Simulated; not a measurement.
# CH7NSSi: the cost of one run

Program: an electronic-structure code, Gaussian basis. Level of theory: PBE0-D4, def2-SVP first, then def2-TZVP. These are calculated values, not measurements.

115 further runs of the same task are left out: 1 that didn't finish, 114 set aside as unsound or not needed.

## (1) The system as given

The guess: 11 atoms, charge 0, spin multiplicity 1.

Atoms are counted from 1 here; the program's logs count them from 0.

Bond lengths: Si1–S2 2.407 Å, Si1–N3 1.646 Å, Si1–H6 1.467 Å, Si1–H7 1.463 Å, S2–H5 1.468 Å, S2–H8 1.326 Å, N3–C4 1.443 Å, C4–H9 1.094 Å, C4–H10 1.094 Å, C4–H11 1.092 Å. Angles: S2–Si1–N3 81.9°, S2–Si1–H6 101.0°, S2–Si1–H7 100.7°, N3–Si1–H6 125.1°, N3–Si1–H7 127.2°, H6–Si1–H7 106.4°, Si1–S2–H5 64.3°, Si1–S2–H8 95.2°, H5–S2–H8 91.5°, Si1–N3–C4 133.6°, N3–C4–H9 112.6°, N3–C4–H10 111.6°, N3–C4–H11 108.2°, H9–C4–H10 108.0°, H9–C4–H11 108.2°, H10–C4–H11 108.0°.

Geometry (Å):

```xyz
11
CH7NSSi
Si   -0.30210   -1.01240   -0.66880
S     1.93270   -1.50980    0.07370
N     0.02540    0.42590    0.06140
C    -0.71860    1.65150    0.22240
H     1.45620   -0.15020    0.35730
H    -1.05240   -2.11570   -0.05890
H    -0.19180   -1.32720   -2.09370
H     1.56920   -1.92550    1.27940
H    -1.78040    1.47700    0.41750
H    -0.63780    2.29040   -0.66250
H    -0.30050    2.19600    1.07220
```

Distances that are to change: S2–H5 1.47 Å, Si1–S2 2.41 Å, N3–H5 1.57 Å.

## (2) Relaxing the guess with the reacting distances held

File hold/in.yaml:

```yaml
crystal:
  periodic: [false, false, false]
  atoms:
    - {symbol: Si, position_ang: [-0.302100, -1.012400, -0.668800]}
    - {symbol: S, position_ang: [1.932700, -1.509800, 0.073700]}
    - {symbol: N, position_ang: [0.025400, 0.425900, 0.061400]}
    - {symbol: C, position_ang: [-0.718600, 1.651500, 0.222400]}
    - {symbol: H, position_ang: [1.456200, -0.150200, 0.357300]}
    - {symbol: H, position_ang: [-1.052400, -2.115700, -0.058900]}
    - {symbol: H, position_ang: [-0.191800, -1.327200, -2.093700]}
    - {symbol: H, position_ang: [1.569200, -1.925500, 1.279400]}
    - {symbol: H, position_ang: [-1.780400, 1.477000, 0.417500]}
    - {symbol: H, position_ang: [-0.637800, 2.290400, -0.662500]}
    - {symbol: H, position_ang: [-0.300500, 2.196000, 1.072200]}
basis:
  gaussian: {orbitals: def2-SVP}
hamiltonian: {xc: pbe0, dispersion: d4}
relax: {f_tol: 0.04, max_steps: 150, escape_saddle: false, constraints: [{distance: [1, 4]}, {distance: [0, 1]}, {distance: [2, 4]}]}
```

Launch:

```bash
$ dft run in.yaml --threads 4 --pin off --events-out ev --progress --plain --max-ram 9574MiB
```

**Question.** How long does this run take on 4 threads of Arm Neoverse V2, shared host?

About 12 s.
